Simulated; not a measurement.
# CoTe: the cost of one run

Program: an electronic-structure code. Level of theory: DFT PBE+U (U = 7 eV, J = 0.7 eV on Co d), plane waves, PAW. These are calculated values, not measurements.

### 1 The starting structure

It takes space group P-6m2 (No. 187, hexagonal). The conventional cell has a = 3.882 Å, b = 3.882 Å, c = 3.788 Å, α = 90.00°, β = 90.00°, γ = 120.00°. Co (site symmetry -6m2) has 6 Te at 2.93 Å as nearest neighbours. Around Te (site symmetry -6m2) lie 6 Co at 2.93 Å.

Coordinates:

```cif
data_structure
_symmetry_space_group_name_H-M 'P-6m2'
_symmetry_Int_Tables_number 187
_cell_length_a 3.8816
_cell_length_b 3.8816
_cell_length_c 3.7883
_cell_angle_alpha 90.000
_cell_angle_beta 90.000
_cell_angle_gamma 120.000
_cell_volume 49.43
loop_
_atom_site_label
_atom_site_type_symbol
_atom_site_symmetry_multiplicity
_atom_site_Wyckoff_symbol
_atom_site_fract_x
_atom_site_fract_y
_atom_site_fract_z
_atom_site_occupancy
Co1 Co 1 a 0.00000 0.00000 0.00000 1
Te1 Te 1 f 0.66667 0.33333 0.50000 1
```

Magnetic order typed: ferromagnetic.

### 2 From atoms, symmetry kept, no search

input.yaml

```yaml
crystal:
  lattice:
    - [3.88163741, 0.0, 0.0]
    - [-1.94081871, 3.36159661, 0.0]
    - [0.0, 0.0, 3.7882858]
  atoms:
    - { symbol: Co, position: [0.0, 0.0, 0.0], spin: 3.0 }
    - { symbol: Te, position: [0.6666666667, 0.3333333333, 0.5] }
basis:
  ecutwfc: 420
  ecutrho_ratio: 4
kpoints:
  mp_grid: { grid: [6, 6, 5] }
hamiltonian:
  xc: pbe
  hubbard: { sites: [{ site: 0, l: d, u: 7.0, j: 0.7 }] }
scf:
  occupations: { method: gaussian, width: 0.05 }
  lower_state_search: "off"
  max_iter: 150
output:
  forces: true
  stress: true
  eigenvalues: true
  populations: true
  hubbard: { sites: [{ site: 0, l: d }] }
magnetization:
  spin_polarized: true
```

Run with:

```
$ dft run input.yaml --threads 2 --pin off --max-ram 3072MiB --backend cpu --events-out ev --progress --plain --runs-dir out
```

What time and memory should one allow on 2 threads of Arm Neoverse N1, shared host?

About 8.3 s, with a peak of 0.37 GiB.
